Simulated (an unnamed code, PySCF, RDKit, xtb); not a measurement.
# CH3FZn: ranking a sample of isomers

Which of a sample of isomers of CH3FZn is the most stable in the gas at 298.15 K, and what are its properties? The sample is small against all isomers, and the most stable one of this formula need not be in it. One structure proposed beforehand is put among the starts (marked given), to see whether the search confirms or beats it.

The funnel: GFN2-xTB relaxations, single points with a density functional, relaxations at PBE0-D4/def2-SVP, harmonic vibrations, and a last energy at a higher level. All values are calculated.

1 further run of the same task is left out (set aside as unsound or not needed).

## (1) Drawing up candidates

Isomers were drawn by moving bonds and hydrogen atoms under normal valences; this is a sample, not all of them. O–O, O–halogen and N–halogen bonds and N–N–N chains are not drawn. That gives 1 candidate.

```csv
label,SMILES,spin
c220,[CH3][Zn][F],singlet
```

Candidates are built by distance geometry, with a force field where one applies, in up to four conformers (letters a to d). 6 more come from a given structure, shaken or with two atoms exchanged.

## (2) Search with GFN2-xTB

All 8 starts are relaxed the same way. One of them, c342 (given structure shaken), in full:

The input, start.xyz:

```xyz
6
c342
C      0.103074    -0.505427    -0.267445
F     -1.340986     0.856627    -1.813016
Zn    -0.508351     1.062868    -0.973971
H     -0.148234    -1.350234     0.826156
H      1.469008    -0.710428     0.285374
H      0.265323    -0.004936     1.492386
```

Run with:

```console
$ xtb start.xyz --gfn 2 --opt
```

The program printed, shortened:

```text
* xtb version 6.7.1
[...]
          :  # basis functions                  15          :
[...]
          :  # electrons                        16          :
[...]
          :  Hamiltonian                  GFN2-xTB          :
[...]
          :  net charge                          0          :
          :  unpaired electrons                  0          :
[...]
   *** convergence criteria satisfied after 14 iterations ***
[...]
   *** GEOMETRY OPTIMIZATION CONVERGED AFTER 32 ITERATIONS ***
[...]
   *** convergence criteria satisfied after 3 iterations ***
[...]
         ::                     SUMMARY                     ::
         :::::::::::::::::::::::::::::::::::::::::::::::::::::
         :: total energy              -8.962864861949 Eh    ::
         :: gradient norm              0.000462292139 Eh/a0 ::
         :: HOMO-LUMO gap              5.152931806825 eV    ::
         ::.................................................::
         :: SCC energy                -9.023377052442 Eh    ::
         :: -> isotropic ES            0.078018452447 Eh    ::
         :: -> anisotropic ES          0.001230111504 Eh    ::
         :: -> anisotropic XC          0.001979593742 Eh    ::
         :: -> dispersion             -0.001677467190 Eh    ::
         :: repulsion energy           0.060512190492 Eh    ::
         :: add. restraining           0.000000000000 Eh    ::
         :: total charge              -0.000000000000 e     ::
         :::::::::::::::::::::::::::::::::::::::::::::::::::::
[...]
         8        2.0000           -0.4287398             -11.6666 (HOMO)
         9                         -0.2393731              -6.5137 (LUMO)
[...]
     #   Z          covCN         q      C6AA      α(0)
     1   6          3.611    -0.174    24.480     7.144
     2   9          0.675    -0.394    13.462     4.331
     3  30          1.510     0.329   121.183    21.504
     4   1          0.925     0.080     1.982     2.202
     5   1          0.925     0.080     1.982     2.202
     6   1          0.925     0.080     1.983     2.202
[...]
     #   Z sym  total        # sym  WBO       # sym  WBO       # sym  WBO
 ---------------------------------------------------------------------------
     1   6      3.991 --     4      0.971     5      0.971     6      0.971
                             3      0.894     2      0.186
     2   9      1.038 --     3      0.848     1      0.186
     3  30      1.807 --     1      0.894     2      0.848
     4   1      0.994 --     1      0.971
     5   1      0.994 --     1      0.971
     6   1      0.994 --     1      0.971
 ---------------------------------------------------------------------------
[...]
molecular dipole:
                 x           y           z       tot (Debye)
 q only:        0.836      -0.826       1.222
   full:        0.830      -0.821       1.214       4.279
molecular quadrupole (traceless):
[...]
          | TOTAL ENERGY               -8.962864861949 Eh   |
          | GRADIENT NORM               0.000462292139 Eh/α |
          | HOMO-LUMO GAP               5.152931806825 eV   |
           -------------------------------------------------
[...]
```

## (3) Distinct minima at GFN2-xTB

8 of the 8 relaxations converged; 6 ended on a minimum already found. 2 distinct structures remain:

```csv
label,start,SMILES after,spin,energy (kcal/mol)
c220a,given,[CH3][Zn][F],singlet,0.0
c812,altered,[F][CH2][ZnH] ‡,singlet,29.6
```

‡ marks the bonded skeleton alone, with all bonds drawn single: no Lewis structure was assigned that passes a check against the bond lengths.

## (4) Single points on the low minima

A choice of the minima (the low ones first, few conformers of a pattern, up to a cap) and the lowest that fell apart get a single point at r2SCAN-D4/def2-SVP on the tight-binding geometry, and one at HF/STO-3G for comparison. The lowest singlets are also tried as triplets at the same geometry (label ending in t). The first, c220a:

The input, input.yaml:

```yaml
crystal:
  periodic: [false, false, false]
  atoms:
    - {symbol: C, position_ang: [0.471588, -0.433901, 0.416292]}
    - {symbol: F, position_ang: [-1.799340, 1.634452, -1.655691]}
    - {symbol: Zn, position_ang: [-0.745406, 0.678059, -0.696613]}
    - {symbol: H, position_ang: [0.046087, -1.413686, 0.584401]}
    - {symbol: H, position_ang: [1.428029, -0.560047, -0.072587]}
    - {symbol: H, position_ang: [0.641143, 0.031024, 1.377998]}
basis:
  gaussian: {orbitals: def2-SVP}
hamiltonian: {xc: {name: r2SCAN}, dispersion: d4}
scf: {lower_state_search: "off"}
output: {orbitals: {seedname: orbitals}}
```

Run with:

```console
$ dft run input.yaml --threads 2 --pin off --max-ram 5220MiB --events-out events.jsonl --progress --plain --runs-dir runs
```

The program printed, shortened:

```text
Warning: RAYON_NUM_THREADS=2 ignored (pool sized by the plan → 2); use --threads N
Functional definition: r2SCAN
  name "r2SCAN"
[...]
838 factors; their error is unknown
[...]
mean field -52211.15861818 eV, -1918.7246892239 hartree, gradient 1.4e-6 eV, S^2 0.000000; 0 other end points of the search recorded, 0 dependent functions left out
reference -52211.15863444 eV, -1918.7246898214 hartree; 24, 24 occupied and 50, 50 virtual orbitals, 838 factors
Total energy: -52211.17415240 eV, -1918.7252600958 hartree
Checks for a lower state left out: stability, starts, cluster_reference, orbital_swaps, neighbouring_geometries, increment
```

Wall time 1.5 s (2 threads of Arm Neoverse V1, shared host).

Relative energies in kcal/mol, each column from its lowest structure that stays in one piece:

```csv
label,SMILES,spin,GFN2-xTB,HF/STO-3G,r2SCAN-D4/def2-SVP
c220a,[CH3][Zn][F],singlet,0.0,0.0,0.0
c812,[F][CH2][ZnH] ‡,singlet,29.6,43.9,52.1
c220at,[CH3][Zn][F],triplet,–,–,135.9
c812t,[F][CH2][ZnH] ‡,triplet,–,–,164.6
```

‡ marks the bonded skeleton alone, with all bonds drawn single: no Lewis structure was assigned that passes a check against the bond lengths.

## (5) Third filter: density-functional geometries

3 candidates are relaxed at PBE0-D4/def2-SVP (chosen among the lowest in one piece, with other spins of them). The first, c220a:

Changes to input.yaml since step 4:

```diff
@@ -10,5 +10,10 @@
 basis:
-  gaussian: {orbitals: def2-SVP}
-hamiltonian: {xc: {name: r2SCAN}, dispersion: d4}
-scf: {lower_state_search: "off"}
-output: {orbitals: {seedname: orbitals}}
+  gaussian:
+    orbitals: def2-SVP
+hamiltonian:
+  xc: {name: PBE0}
+  dispersion: d4
+scf:
+  lower_state_search: "off"
+relax:
+  f_tol: 0.003
```

Run with:

```console
$ dft run input.yaml --threads 2 --pin off --max-ram 5220MiB --events-out events.jsonl --progress --plain --runs-dir runs
```

The program printed, shortened:

```text
Warning: RAYON_NUM_THREADS=2 ignored (pool sized by the plan → 2); use --threads N
[...]
Functional definition: PBE0
  name "PBE0"
[...]
779 factors; integrals over basis functions are off by at most 2.9e-4 eV
[...]
mean field -52202.67764580 eV, -1918.4130192372 hartree, gradient 4.9e-6 eV, S^2 0.000000; 0 other end points of the search recorded, 0 dependent functions left out
[...]
reference -52202.67768162 eV, -1918.4130205537 hartree; 24, 24 occupied and 50, 50 virtual orbitals, 779 factors
relax step   1: F+E_penalty+E_count = -52202.73248779 eV  Δ(F+E_penalty+E_count) = +0.000e0 eV  max|allowed force component| = 1.070e0 eV/Å  Δτ_max = 0.0000 Å  (13 SCF iters, accepted)
[...]
relax step   4: F+E_penalty+E_count = -52202.79624537 eV  Δ(F+E_penalty+E_count) = -1.562e-4 eV  max|allowed force component| = 5.858e-3 eV/Å  Δτ_max = 0.0032 Å  (13 SCF iters, accepted)
[...]
relax step   5: F+E_penalty+E_count = -52202.79625083 eV  Δ(F+E_penalty+E_count) = -5.466e-6 eV  max|allowed force component| = 4.157e-4 eV/Å  Δτ_max = 0.0006 Å  (12 SCF iters, accepted)
Total energy: -52202.79628661 eV, -1918.4173792067 hartree
Atom 0 at     0.458114    -0.422042     0.404220 Å, force    -0.000408     0.000380    -0.000379 eV/Å
Atom 1 at    -1.788760     1.626907    -1.647523 Å, force     0.000416    -0.000309     0.000329 eV/Å
Atom 2 at    -0.718601     0.651090    -0.670359 Å, force    -0.000372     0.000241    -0.000269 eV/Å
Atom 3 at     0.027264    -1.420152     0.576886 Å, force     0.000056    -0.000216     0.000116 eV/Å
Atom 4 at     1.431999    -0.550239    -0.092550 Å, force     0.000200    -0.000082     0.000001 eV/Å
Atom 5 at     0.632086     0.050337     1.383127 Å, force     0.000108    -0.000014     0.000202 eV/Å
Dipole moment:     0.319437    -0.291255     0.291663 e Å
Checks for a lower state left out: stability, starts, cluster_reference, orbital_swaps, neighbouring_geometries, increment
```

It took 8.4 s on 2 threads of Arm Neoverse V1, shared host.

Energy change by step (eV): 0.0000, -0.0538, -0.0636, -0.0638, -0.0638.

After the run. Bond lengths: C1–Zn3 1.921 Å, F2–Zn3 1.747 Å, C1–H4 1.101 Å, C1–H5 1.101 Å, C1–H6 1.101 Å. Angles: C1–Zn3–F2 180.0°, Zn3–C1–H4 110.8°, Zn3–C1–H5 110.8°, Zn3–C1–H6 110.8°, H4–C1–H5 108.1°, H4–C1–H6 108.1°, H5–C1–H6 108.1°.

## (6) The relaxed candidates

```csv
label,spin,r2SCAN-D4/def2-SVP (kcal/mol),"PBE0-D4/def2-SVP, relaxed (kcal/mol)",time,note
c220a,singlet,0.0,0.0,8.4 s,
c812,singlet,52.1,45.5,14 s,
c220at,triplet,135.9,72.3,2.2 min,fell apart ([CH3].[F][Zn] ‡)
```

‡ marks the bonded skeleton alone, with all bonds drawn single: no Lewis structure was assigned that passes a check against the bond lengths.

c220a: Bond lengths: C1–Zn3 1.921 Å, F2–Zn3 1.747 Å, C1–H4 1.101 Å, C1–H5 1.101 Å, C1–H6 1.101 Å. Angles: C1–Zn3–F2 180.0°, Zn3–C1–H4 110.8°, Zn3–C1–H5 110.8°, Zn3–C1–H6 110.8°, H4–C1–H5 108.1°, H4–C1–H6 108.1°, H5–C1–H6 108.1°.

c812: Bond lengths: C1–F2 1.388 Å, C1–Zn3 1.980 Å, C1–H4 1.107 Å, Zn3–H5 1.549 Å, C1–H6 1.107 Å. Angles: F2–C1–Zn3 111.6°, F2–C1–H4 108.1°, F2–C1–H6 108.1°, Zn3–C1–H4 111.4°, Zn3–C1–H6 111.4°, C1–Zn3–H5 179.7°, H4–C1–H6 105.9°.

c220at: Bond lengths: F2–Zn3 1.792 Å, C1–H4 1.094 Å, C1–H5 1.092 Å, C1–H6 1.092 Å. Angles: H4–C1–H5 120.4°, H4–C1–H6 120.4°, H5–C1–H6 118.8°.

## (7) Are they minima? Harmonic frequencies

The lowest few in one piece go on as finalists (c220at drops out). Harmonic vibrations at PBE0-D4/def2-SVP test each finalist and give the zero-point energy and the thermal terms. The first, c220a:

The input, input.yaml:

```yaml
crystal:
  periodic: [false, false, false]
  atoms:
    - symbol: C
      position_ang: [0.458114, -0.422042, 0.404220]
    - symbol: F
      position_ang: [-1.788760, 1.626907, -1.647523]
    - symbol: Zn
      position_ang: [-0.718601, 0.651090, -0.670359]
    - symbol: H
      position_ang: [0.027264, -1.420152, 0.576886]
    - symbol: H
      position_ang: [1.431999, -0.550239, -0.092550]
    - symbol: H
      position_ang: [0.632086, 0.050337, 1.383127]
basis:
  gaussian: {orbitals: def2-SVP}
scf: {lower_state_search: "off"}
phonons: {}
hamiltonian: {xc: pbe0, dispersion: d4}
```

Run with:

```console
$ dft run input.yaml --threads 2 --pin off --max-ram 5220MiB --events-out events.jsonl --progress --plain --runs-dir runs
```

The program printed, shortened:

```text
Warning: RAYON_NUM_THREADS=2 ignored (pool sized by the plan → 2); use --threads N
Functional definition: PBE0
  name "PBE0"
[...]
780 factors; integrals over basis functions are off by at most 3.1e-4 eV
[...]
mean field -52202.74105363 eV, -1918.4153494321 hartree, gradient 4.7e-6 eV, S^2 0.000000; 0 other end points of the search recorded, 0 dependent functions left out
[...]
reference -52202.74108941 eV, -1918.4153507469 hartree; 24, 24 occupied and 50, 50 virtual orbitals, 780 factors
[...]
780 factors; integrals over basis functions are off by at most 3.1e-4 eV
mean field -52202.74092535 eV, -1918.4153447178 hartree, gradient 1.1e-6 eV, S^2 0.000000; 0 other end points of the search recorded, 0 dependent functions left out
[...]
reference -52202.74096112 eV, -1918.4153460325 hartree; 24, 24 occupied and 50, 50 virtual orbitals, 780 factors
[...]
780 factors; integrals over basis functions are off by at most 3.1e-4 eV
[...]
reference -52202.74100301 eV, -1918.4153475718 hartree; 24, 24 occupied and 50, 50 virtual orbitals, 780 factors
Total energy: -52202.79628772 eV, -1918.4173792474 hartree
Atom 0 at     0.458114    -0.422042     0.404220 Å, force    -0.000413     0.000374    -0.000385 eV/Å
Atom 1 at    -1.788760     1.626907    -1.647523 Å, force     0.000420    -0.000314     0.000333 eV/Å
Atom 2 at    -0.718601     0.651090    -0.670359 Å, force    -0.000376     0.000248    -0.000274 eV/Å
Atom 3 at     0.027264    -1.420152     0.576886 Å, force     0.000057    -0.000215     0.000118 eV/Å
Atom 4 at     1.431999    -0.550239    -0.092550 Å, force     0.000202    -0.000080     0.000003 eV/Å
Atom 5 at     0.632086     0.050337     1.383127 Å, force     0.000111    -0.000013     0.000205 eV/Å
Dipole moment:     0.319437    -0.291256     0.291663 e Å
Vibrations: 138.47 138.47 544.05 709.44 709.45 714.25 1205.00 1428.29 1428.30 3064.36 3173.62 3173.64 cm⁻¹, zero-point energy 1.018365 eV
Checks for a lower state left out: stability, starts, cluster_reference, orbital_swaps, neighbouring_geometries, increment
```

Run time: 47 s. Hardware: 2 threads of Arm Neoverse V1, shared host.

## (8) Zero-point energy and free-energy terms

At 298.15 K and 1 atm, ideal gas, rigid rotor and harmonic oscillator:

```csv
label,SMILES,spin,point group,lowest mode (cm⁻¹),zero-point (kcal/mol),G − E (kcal/mol)
c220a,[CH3][Zn][F],singlet,C3v,138,23.5,7.1
c812,[F][CH2][ZnH] ‡,singlet,Cs,179,21.8,4.6
```

‡ marks the bonded skeleton alone, with all bonds drawn single: no Lewis structure was assigned that passes a check against the bond lengths.

## (9) Last filter: a higher level

Each finalist gets a single point at CCSD(T)/def2-TZVP.

c220a, CCSD(T)/def2-TZVP:

The input, input.yaml:

```yaml
crystal:
  periodic: [false, false, false]
  atoms:
    - {symbol: C, position_ang: [0.458114, -0.422042, 0.404220]}
    - {symbol: F, position_ang: [-1.788760, 1.626907, -1.647523]}
    - {symbol: Zn, position_ang: [-0.718601, 0.651090, -0.670359]}
    - {symbol: H, position_ang: [0.027264, -1.420152, 0.576886]}
    - {symbol: H, position_ang: [1.431999, -0.550239, -0.092550]}
    - {symbol: H, position_ang: [0.632086, 0.050337, 1.383127]}
basis:
  gaussian:
    orbitals: def2-TZVP
magnetization:
  spin_polarized: false
  initial_magnetization: 0
correlation:
  method: ccsd_t
  frozen_orbitals: {F: 1, Zn: 5, H: 0, C: 1}
```

Run with:

```console
$ dft run input.yaml --threads 2 --pin off --max-ram 5220MiB --events-out events.jsonl --progress --plain --runs-dir runs
```

The program printed, shortened:

```text
Warning: RAYON_NUM_THREADS=2 ignored (pool sized by the plan → 2); use --threads N
Functional definition: HF
  name "HF"
[...]
968 factors; integrals over basis functions are off by at most 7.0e-4 eV
[...]
mean field -52162.62186889 eV, -1916.9409965866 hartree, gradient 2.5e-6 eV, S^2 0.000000; 0 other end points of the search recorded, 0 dependent functions left out
7 core orbitals not correlated: weight in the atoms' cores, before any rotation towards them, 1.000 or more for the frozen orbitals, at most 0.000 for the correlated occupied ones
reference -52162.62186889 eV, -1916.9409965866 hartree; 17, 17 occupied and 104, 104 virtual orbitals, 968 factors
second order -30.09502125 eV of doubles, -0.00000000 eV of singles
cycle   1  -26.92163431 eV  change     3.2e0 eV  update   1.6e-1
[...]
cycle  12  -28.27178464 eV  change    7.8e-6 eV  update   3.6e-6
perturbative correction -0.71198497 eV, -0.0261649652 hartree
Total energy: -52191.60563850 eV, -1918.0061304739 hartree
```

It took 30 s on 2 threads of Arm Neoverse V1, shared host; peak memory 0.79 GiB.

## (10) c812 at CCSD(T)/def2-TZVP

The input, input.yaml:

```yaml
crystal:
  periodic: [false, false, false]
  atoms:
    - {symbol: C, position_ang: [-0.655413, 0.148100, 0.148553]}
    - {symbol: F, position_ang: [-1.102190, 1.112456, -0.743887]}
    - {symbol: Zn, position_ang: [1.220367, -0.369659, -0.214595]}
    - {symbol: H, position_ang: [-1.335131, -0.723000, 0.082464]}
    - {symbol: H, position_ang: [2.687539, -0.779620, -0.492832]}
    - {symbol: H, position_ang: [-0.773072, 0.547621, 1.174096]}
basis:
  gaussian:
    orbitals: def2-TZVP
correlation:
  method: ccsd_t
  frozen_orbitals: {F: 1, Zn: 5, H: 0, C: 1}
```

Run with:

```console
$ dft run input.yaml --threads 2 --pin off --max-ram 5220MiB --events-out events.jsonl --progress --plain --runs-dir runs
```

The program printed, shortened:

```text
Warning: RAYON_NUM_THREADS=2 ignored (pool sized by the plan → 2); use --threads N
Functional definition: HF
  name "HF"
[...]
969 factors; integrals over basis functions are off by at most 9.5e-4 eV
[...]
mean field -52160.54157805 eV, -1916.8645473083 hartree, gradient 2.0e-6 eV, S^2 0.000000; 0 other end points of the search recorded, 0 dependent functions left out
7 core orbitals not correlated: weight in the atoms' cores, before any rotation towards them, 1.000 or more for the frozen orbitals, at most 0.000 for the correlated occupied ones
reference -52160.54157805 eV, -1916.8645473083 hartree; 17, 17 occupied and 104, 104 virtual orbitals, 969 factors
second order -29.84178351 eV of doubles, -0.00000000 eV of singles
cycle   1  -26.74927848 eV  change     3.1e0 eV  update   1.6e-1
[...]
cycle  12  -28.14161777 eV  change    9.2e-6 eV  update   4.9e-6
perturbative correction -0.71119932 eV, -0.0261360929 hartree
Total energy: -52189.39439513 eV, -1917.9248687790 hartree
```

Wall time 13 s (2 threads of Arm Neoverse V1, shared host); peak memory 0.6 GiB.

## (11) The ranking

Energies in kcal/mol from c220a; G adds the thermal terms to the CCSD(T)/def2-TZVP energy. The columns left of the relaxed level are at the tight-binding geometries.

```csv
label,SMILES,spin,GFN2-xTB,HF/STO-3G,r2SCAN-D4/def2-SVP,PBE0-D4/def2-SVP,HF/def2-TZVP,MP2/def2-TZVP,CCSD(T)/def2-TZVP,G,share at equilibrium,T1
c220a,[CH3][Zn][F],singlet,0.0,0.0,0.0,0.0,0.0,0.0,0.0,0.0,100.0 %,0.015
c812,[F][CH2][ZnH] ‡,singlet,29.6,43.9,52.1,45.5,48.0,53.8,51.0,48.5,< 0.1 %,0.014
```

‡ marks the bonded skeleton alone, with all bonds drawn single: no Lewis structure was assigned that passes a check against the bond lengths.

Lowest found: c220a, `[CH3][Zn][F]`, a singlet of point group C3v. Bond lengths: C1–Zn3 1.921 Å, F2–Zn3 1.747 Å, C1–H4 1.101 Å, C1–H5 1.101 Å, C1–H6 1.101 Å. Angles: C1–Zn3–F2 180.0°, Zn3–C1–H4 110.8°, Zn3–C1–H5 110.8°, Zn3–C1–H6 110.8°, H4–C1–H5 108.1°, H4–C1–H6 108.1°, H5–C1–H6 108.1°.

```xyz
6

C     0.4581   -0.4220    0.4042
F    -1.7888    1.6269   -1.6475
Zn   -0.7186    0.6511   -0.6704
H     0.0273   -1.4202    0.5769
H     1.4320   -0.5502   -0.0925
H     0.6321    0.0503    1.3831
```

## (12) Density, orbitals and dipole (PBE0/def2-TZVPD)

The input, input.yaml:

```yaml
crystal:
  periodic: [false, false, false]
  atoms:
    - {symbol: C, position_ang: [0.458114, -0.422042, 0.404220]}
    - {symbol: F, position_ang: [-1.788760, 1.626907, -1.647523]}
    - {symbol: Zn, position_ang: [-0.718601, 0.651090, -0.670359]}
    - {symbol: H, position_ang: [0.027264, -1.420152, 0.576886]}
    - {symbol: H, position_ang: [1.431999, -0.550239, -0.092550]}
    - {symbol: H, position_ang: [0.632086, 0.050337, 1.383127]}
basis:
  gaussian:
    orbitals: def2-TZVPD
output:
  forces: true
  orbitals: {seedname: orbitals}
hamiltonian:
  xc: pbe0
```

Run with:

```console
$ dft run input.yaml --threads 2 --pin off --max-ram 5220MiB --events-out events.jsonl --progress --plain --runs-dir runs
```

The program printed, shortened:

```text
Warning: RAYON_NUM_THREADS=2 ignored (pool sized by the plan → 2); use --threads N
Functional definition: PBE0
  name "PBE0"
[...]
1061 factors; their error is unknown
[...]
mean field -52214.55828961 eV, -1918.8496248444 hartree, gradient 5.9e-5 eV, S^2 0.000000; 0 other end points of the search recorded, 0 dependent functions left out
[...]
reference -52214.55832615 eV, -1918.8496261871 hartree; 24, 24 occupied and 131, 131 virtual orbitals, 1061 factors
Total energy: -52214.55832615 eV, -1918.8496261871 hartree
Atom 0 at     0.458114    -0.422042     0.404220 Å, force     0.159808    -0.145737     0.145927 eV/Å
Atom 1 at    -1.788760     1.626907    -1.647523 Å, force    -0.115496     0.105393    -0.105518 eV/Å
Atom 2 at    -0.718601     0.651090    -0.670359 Å, force     0.200849    -0.183269     0.183490 eV/Å
Atom 3 at     0.027264    -1.420152     0.576886 Å, force     0.094620     0.279874    -0.062615 eV/Å
Atom 4 at     1.431999    -0.550239    -0.092550 Å, force    -0.275176     0.050918     0.113569 eV/Å
Atom 5 at     0.632086     0.050337     1.383127 Å, force    -0.064605    -0.107178    -0.274852 eV/Å
Dipole moment:     0.352464    -0.321377     0.321824 e Å
```

Run time: 3.6 s. Hardware: 2 threads of Arm Neoverse V1, shared host.

(Continued in part 2 of 2.)
